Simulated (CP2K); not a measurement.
# GaHSBr (SMILES [SH][Ga][Br]) at PM6, part 2 of 2

CP2K 2026.2. The steps go on from the part before.

### Step 3. The singlet cation

The input, job.inp:

```
&GLOBAL
    PROJECT job
    RUN_TYPE ENERGY
    PRINT_LEVEL MEDIUM
&END GLOBAL
&FORCE_EVAL
    METHOD Quickstep
    &DFT
        CHARGE 1
        &QS
            METHOD PM6
            EPS_DEFAULT 1.0E-10
            &SE
                &COULOMB
                    CUTOFF [angstrom] 50
                    RC_RANGE [angstrom] 0
                &END COULOMB
                &EXCHANGE
                    CUTOFF [angstrom] 50
                    RC_RANGE [angstrom] 0
                &END EXCHANGE
            &END SE
        &END QS
        &POISSON
            PERIODIC NONE
            POISSON_SOLVER ANALYTIC
        &END POISSON
        &SCF
            SCF_GUESS ATOMIC
            EPS_SCF 1.0E-07
            MAX_SCF 40
            &OT
                MINIMIZER DIIS
                PRECONDITIONER FULL_ALL
            &END OT
            &OUTER_SCF
                EPS_SCF 1.0E-07
                MAX_SCF 8
            &END OUTER_SCF
        &END SCF
        ! extra output
        &PRINT
            &MOMENTS
                PERIODIC F
                REFERENCE COM
                MAX_MOMENT 1
            &END MOMENTS
            &MO_CUBES
                NLUMO 5
                NHOMO -1
                WRITE_CUBE F
            &END MO_CUBES
            &HIRSHFELD OFF
            &END HIRSHFELD
        &END PRINT
    &END DFT
    &SUBSYS
        &CELL
            ABC 9.9 11.2 9.7
            PERIODIC NONE
        &END CELL
        &COORD
            S     -0.721330     1.343450    -0.707100
            Ga    -0.805980    -0.987010    -0.235710
            Br     1.086230    -1.798000     1.006520
            H      0.441080     1.441550    -0.063710
        &END COORD
        &TOPOLOGY
            &CENTER_COORDINATES
            &END CENTER_COORDINATES
        &END TOPOLOGY
    &END SUBSYS
&END FORCE_EVAL
```

Run with:

```
$ OMP_NUM_THREADS=1 cp2k.psmp -i job.inp -o job.out
```

Log:

```text
CP2K| version string:                                       CP2K version 2026.2
 CP2K| Input file name                                                   job.inp

 GLOBAL| Basis set file name                                           BASIS_SET
 GLOBAL| Potential file name                                           POTENTIAL
 GLOBAL| Coordinate file name                                      __STD_INPUT__
 GLOBAL| Method name                                                        CP2K
 GLOBAL| Project name                                                        job
 GLOBAL| Run type                                                         ENERGY
 GLOBAL| FFT library                                                       FFTW3
 GLOBAL| Diagonalization library                                       ScaLAPACK
 GLOBAL| Global print level                                               MEDIUM
 GLOBAL| Total number of message passing processes                             1
 GLOBAL| Number of threads for this process                                    1
 GLOBAL| CPU model name                                                  UNKNOWN

 CELL| Volume [angstrom^3]:                                          1075.536000
 CELL| Vector a [angstrom]:       9.900     0.000     0.000   |a| =     9.900000
 CELL| Vector b [angstrom]:       0.000    11.200     0.000   |b| =    11.200000
 CELL| Vector c [angstrom]:       0.000     0.000     9.700   |c| =     9.700000
 CELL| Angle (b,c), alpha [degree]:                                    90.000000
 CELL| Angle (a,c), beta  [degree]:                                    90.000000
 CELL| Angle (a,b), gamma [degree]:                                    90.000000
 CELL| Numerically orthorhombic:                                             YES
 CELL| Periodicity                                                          NONE

 GENERATE|  Preliminary Number of Bonds generated:                             0
 GENERATE|  Achieved consistency in connectivity generation.

                                   2008 - 2015

 SEMIEMPIRICAL|                             Coulomb Integral cutoff/taper values
 SEMIEMPIRICAL| Cutoff [a.u.]                                             94.486
 SEMIEMPIRICAL| Taper  [a.u.]                                             94.486
 SEMIEMPIRICAL| Range  [a.u.]                                              0.000

 SEMIEMPIRICAL|                            Exchange Integral cutoff/taper values
 SEMIEMPIRICAL| Cutoff [a.u.]                                             94.486
 SEMIEMPIRICAL| Taper  [a.u.]                                             94.486
 SEMIEMPIRICAL| Range  [a.u.]                                              0.000

 ATOMIC KIND INFORMATION

  1. Atomic kind: S                                     Number of atoms:       1

     Orbital Basis Set                                             Sulfur_STO-6G

       Number of orbital shell sets:                                           3
       Number of orbital shells:                                               3
       Number of primitive Cartesian functions:                               18
       Number of Cartesian basis functions:                                   10
       Number of spherical basis functions:                                    9
       Norm type:                                                              2

     AE Potential information for                                         Sulfur
       Gaussian exponent of the core charge distribution:               1.922338
       Electronic configuration (s p d ...):                       2   4   0   0

  2. Atomic kind: Ga                                    Number of atoms:       1

     Orbital Basis Set                                            Gallium_STO-6G

       Number of orbital shell sets:                                           2
       Number of orbital shells:                                               2
       Number of primitive Cartesian functions:                               12
       Number of Cartesian basis functions:                                    4
       Number of spherical basis functions:                                    4
       Norm type:                                                              2

     AE Potential information for                                        Gallium
       Gaussian exponent of the core charge distribution:               1.259763
       Electronic configuration (s p d ...):                       2   1   0   0

  3. Atomic kind: Br                                    Number of atoms:       1

     Orbital Basis Set                                            Bromine_STO-6G

       Number of orbital shell sets:                                           3
       Number of orbital shells:                                               3
       Number of primitive Cartesian functions:                               18
       Number of Cartesian basis functions:                                   10
       Number of spherical basis functions:                                    9
       Norm type:                                                              2

     AE Potential information for                                        Bromine
       Gaussian exponent of the core charge distribution:               1.538935
       Electronic configuration (s p d ...):                       2   5   0   0

  4. Atomic kind: H                                     Number of atoms:       1

     Orbital Basis Set                                           Hydrogen_STO-6G

       Number of orbital shell sets:                                           1
       Number of orbital shells:                                               1
       Number of primitive Cartesian functions:                                6
       Number of Cartesian basis functions:                                    1
       Number of spherical basis functions:                                    1
       Norm type:                                                              2

     AE Potential information for                                       Hydrogen
       Gaussian exponent of the core charge distribution:              12.500000
       Electronic configuration (s p d ...):                       1   0   0   0

 MOLECULE KIND INFORMATION

 All atoms are their own molecule, skipping detailed information

 TOTAL NUMBERS AND MAXIMUM NUMBERS

  Total number of            - Atomic kinds:                                   4
                             - Atoms:                                          4
                             - Shell sets:                                     9
                             - Shells:                                         9
                             - Primitive Cartesian functions:                 54
                             - Cartesian basis functions:                     25
                             - Spherical basis functions:                     23

  Maximum angular momentum of the orbital basis functions:                     2

 MODULE QUICKSTEP: ATOMIC COORDINATES IN ANGSTROM

   Atom Kind Element         X             Y             Z       Z(eff)     Mass
      1    1 S    16      4.088545      7.121675      3.993190   6.0000  32.0650
      2    2 Ga   31      4.003895      4.791215      4.464580   3.0000  69.7230
      3    3 Br   35      5.896105      3.980225      5.706810   7.0000  79.9040
      4    4 H     1      5.250955      7.219775      4.636580   1.0000   1.0079

 SCF PARAMETERS         Density guess:                                    ATOMIC
                        --------------------------------------------------------
                        max_scf:                                              40
                        max_scf_history:                                       0
                        max_diis:                                              4
                        --------------------------------------------------------
                        eps_scf:                                        1.00E-07
                        eps_scf_history:                                0.00E+00
                        eps_diis:                                       0.00E+00
                        eps_eigval:                                     1.00E-05
                        --------------------------------------------------------
                        level_shift [a.u.]:                             0.000000
                        --------------------------------------------------------
                        Outer loop SCF in use
                        No variables optimised in outer loop
                        eps_scf                                         1.00E-07
                        max_scf                                                8
                        No outer loop optimization
                        step_size                                       5.00E-01

 PW_GRID| Information for grid number                                          1
 PW_GRID| Cutoff [a.u.]                                                      1.0
 PW_GRID| spherical cutoff:                                                   NO
 PW_GRID|   Bounds   1             -4       4                Points:           9
 PW_GRID|   Bounds   2             -4       4                Points:           9
 PW_GRID|   Bounds   3             -4       4                Points:           9
 PW_GRID| Volume element (a.u.^3)   9.956         Volume (a.u.^3)      7258.0768
 PW_GRID| Grid span                                                    FULLSPACE

 POISSON| Solver                                                        ANALYTIC
 POISSON| Periodicity                                                       NONE

 Extrapolation method: initial_guess

 Number of electrons:                                                         16
 Number of occupied orbitals:                                                  8
 Number of molecular orbitals:                                                 8

 Number of orbital functions:                                                 23
 Number of independent orbital functions:                                     23

 SCF WAVEFUNCTION OPTIMIZATION

  ----------------------------------- OT ---------------------------------------
  Minimizer      : DIIS                : direct inversion
                                         in the iterative subspace
                                         using   7 DIIS vectors
                                         safer DIIS on
  Preconditioner : FULL_ALL            : diagonalization, state selective
  Precond_solver : DEFAULT
  stepsize       :    0.15000000                  energy_gap     :    0.08000000
  eps_taylor     :   0.10000E-15                  max_taylor     :             4
  ----------------------------------- OT ---------------------------------------

  Step     Update method      Time    Convergence         Total energy    Change
  ------------------------------------------------------------------------------
     1 OT DIIS     0.15E+00    0.0     0.26337678       -15.5512840356 -1.56E+01
     2 OT DIIS     0.15E+00    0.0     0.13361071       -16.7656179784 -1.21E+00
     3 OT DIIS     0.15E+00    0.0     0.08529699       -17.0046579359 -2.39E-01
     4 OT DIIS     0.15E+00    0.0     0.06623489       -17.0991944121 -9.45E-02
     5 OT DIIS     0.15E+00    0.0     0.04047069       -17.1267741589 -2.76E-02
     6 OT DIIS     0.15E+00    0.0     0.01840406       -17.1477072656 -2.09E-02
     7 OT DIIS     0.15E+00    0.0     0.01783738       -17.1514945740 -3.79E-03
     8 OT DIIS     0.15E+00    0.0     0.00736774       -17.1568658067 -5.37E-03
     9 OT DIIS     0.15E+00    0.0     0.00396752       -17.1585751189 -1.71E-03
    10 OT DIIS     0.15E+00    0.0     0.00271706       -17.1591256455 -5.51E-04
[... 26 lines of this table left out ...]
    37 OT DIIS     0.15E+00    0.0     0.00000386       -17.1597857816 -1.64E-09
    38 OT DIIS     0.15E+00    0.0     0.00000292       -17.1597857826 -9.95E-10
    39 OT DIIS     0.15E+00    0.0     0.00000242       -17.1597857830 -4.02E-10
    40 OT DIIS     0.15E+00    0.0     0.00000193       -17.1597857832 -2.07E-10

  Leaving inner SCF loop after reaching    40 steps.

  Core-core repulsion energy [eV]:                            431.95309051162923
  Core Hamiltonian energy [eV]:                              -684.56803707142308
  Two-electron integral energy [eV]:                         -428.65314256466672
  Electronic energy [eV]:                                    -898.89460835375644

  Total energy [eV]:                                         -466.94151784212721

  Atomic reference energy [eV]:                               476.27180342148557
  Heat of formation [kcal/mol]:                               215.16151393527733

  outer SCF iter =    1 RMS gradient =   0.19E-05 energy =        -17.1597857832

  ----------------------------------- OT ---------------------------------------
  Minimizer      : DIIS                : direct inversion
                                         in the iterative subspace
                                         using   7 DIIS vectors
                                         safer DIIS on
  Preconditioner : FULL_ALL            : diagonalization, state selective
  Precond_solver : DEFAULT
  stepsize       :    0.15000000                  energy_gap     :    0.08000000
  eps_taylor     :   0.10000E-15                  max_taylor     :             4
  ----------------------------------- OT ---------------------------------------

  Step     Update method      Time    Convergence         Total energy    Change
  ------------------------------------------------------------------------------
     1 OT DIIS     0.15E+00    0.0     0.00000150       -17.1597857833 -9.99E-11
     2 OT DIIS     0.15E+00    0.0     0.00000128       -17.1597857833 -5.69E-11
     3 OT DIIS     0.15E+00    0.0     0.00000094       -17.1597857834 -1.06E-10
     4 OT DIIS     0.15E+00    0.0     0.00000053       -17.1597857835 -1.12E-10
     5 OT DIIS     0.15E+00    0.0     0.00000025       -17.1597857836 -3.52E-11
     6 OT DIIS     0.15E+00    0.0     0.00000016       -17.1597857836 -6.04E-12
     7 OT DIIS     0.15E+00    0.0     0.00000011       -17.1597857836 -2.39E-12
     8 OT DIIS     0.15E+00    0.0     0.00000005       -17.1597857836 -1.62E-12

  *** SCF run converged in     8 steps ***

  Core-core repulsion energy [eV]:                            431.95309051162923
  Core Hamiltonian energy [eV]:                              -684.56814881342825
  Two-electron integral energy [eV]:                         -428.65291910351721
  Electronic energy [eV]:                                    -898.89460836518674

  Total energy [eV]:                                         -466.94151785355763

  Atomic reference energy [eV]:                               476.27180342148557
  Heat of formation [kcal/mol]:                               215.16151367168655

  outer SCF iter =    2 RMS gradient =   0.54E-07 energy =        -17.1597857836
  outer SCF loop converged in   2 iterations or   48 steps

 POPULATION ANALYSIS

  # Atom   Element   Kind        Atomic population                    Net charge
       1      S         1                 5.832968                      0.167032
       2      Ga        2                 2.427329                      0.572671
       3      Br        3                 6.934945                      0.065055
       4      H         4                 0.804759                      0.195241
 # Total charge                          16.000000                      1.000000

 SE_DIPOLE| Dipole type                                             non-periodic
 SE_DIPOLE| Moment [a.u.]           1.07338271      -1.23242221       0.87512936
 SE_DIPOLE| Moment [Debye]          2.72826646      -3.13250450       2.22435675
 SE_DIPOLE| Derivative [a.u.]       0.00000000       0.00000000       0.00000000

 *** WARNING in qs_scf_post_se.F:140 :: Printing of MO cube files not ***
 *** implemented for Semi-Empirical method.                           ***

 ENERGY| Total FORCE_EVAL ( QS ) energy [hartree]            -17.159785783590458

 MEMORY| Estimated peak process memory [MiB]                                 139

 -------------------------------------------------------------------------------
 ----                             MULTIGRID INFO                            ----
 -------------------------------------------------------------------------------
 total grid count     :          2970              cutoff [a.u.]            1.00

 -------------------------------------------------------------------------------
 -                                                                             -
 -                                T I M I N G                                  -
 -                                                                             -
 -------------------------------------------------------------------------------
 SUBROUTINE                       CALLS  ASD         SELF TIME        TOTAL TIME
                                MAXIMUM       AVERAGE  MAXIMUM  AVERAGE  MAXIMUM
 CP2K                                 1  1.0    0.003    0.003    0.493    0.493
 qs_energies                          1  2.0    0.000    0.000    0.483    0.483
 scf_env_do_scf                       1  3.0    0.000    0.000    0.480    0.480
 scf_env_do_scf_inner_loop           48  4.0    0.002    0.002    0.467    0.467
 qs_scf_new_mos                      48  5.0    0.000    0.000    0.425    0.425
 qs_scf_loop_do_ot                   48  6.0    0.000    0.000    0.425    0.425
 ot_scf_mini                         48  7.0    0.000    0.000    0.406    0.406
 dbcsr_multiply_generic            1007 10.2    0.024    0.024    0.373    0.373
 ot_mini                             48  8.0    0.000    0.000    0.283    0.283
 qs_ot_get_derivative                48  9.0    0.000    0.000    0.221    0.221
 make_m2s                          2014 11.2    0.012    0.012    0.154    0.154
 qs_ot_get_derivative_diag           39 10.0    0.001    0.001    0.151    0.151
 multiply_cannon                   1007 11.2    0.062    0.062    0.104    0.104
 qs_ot_get_p                         50  7.9    0.000    0.000    0.086    0.086
 make_images                       2014 12.2    0.030    0.030    0.083    0.083
 -------------------------------------------------------------------------------

 -------------------------------------------------------------------------------
```

It took 0.86 s on 1 thread of Arm Neoverse N1, shared host; peak memory 0.14 GiB.

### Step 4. Outcome

What follows sums up all 2 parts.

Level: PM6.

```
                                          quantity           value
                      doublet GaHSBr: total energy    -17.50793 Eh
                     doublet GaHSBr: dipole moment          0.96 D
doublet GaHSBr: HOMO energy (highest over α and β)        -9.73 eV
 doublet GaHSBr: LUMO energy (lowest over α and β)        -3.29 eV
                 doublet GaHSBr: heat of formation   -3.3 kcal/mol
                      singlet cation: total energy    -17.15979 Eh
                 singlet cation: heat of formation  215.2 kcal/mol
vertical ionisation energy (to the singlet cation)        9.473 eV
```

**Reading.** The vertical ionisation energy comes to 9.47 eV (914 kJ/mol). Only the singlet of the ionised species was computed; a triplet could lie lower.
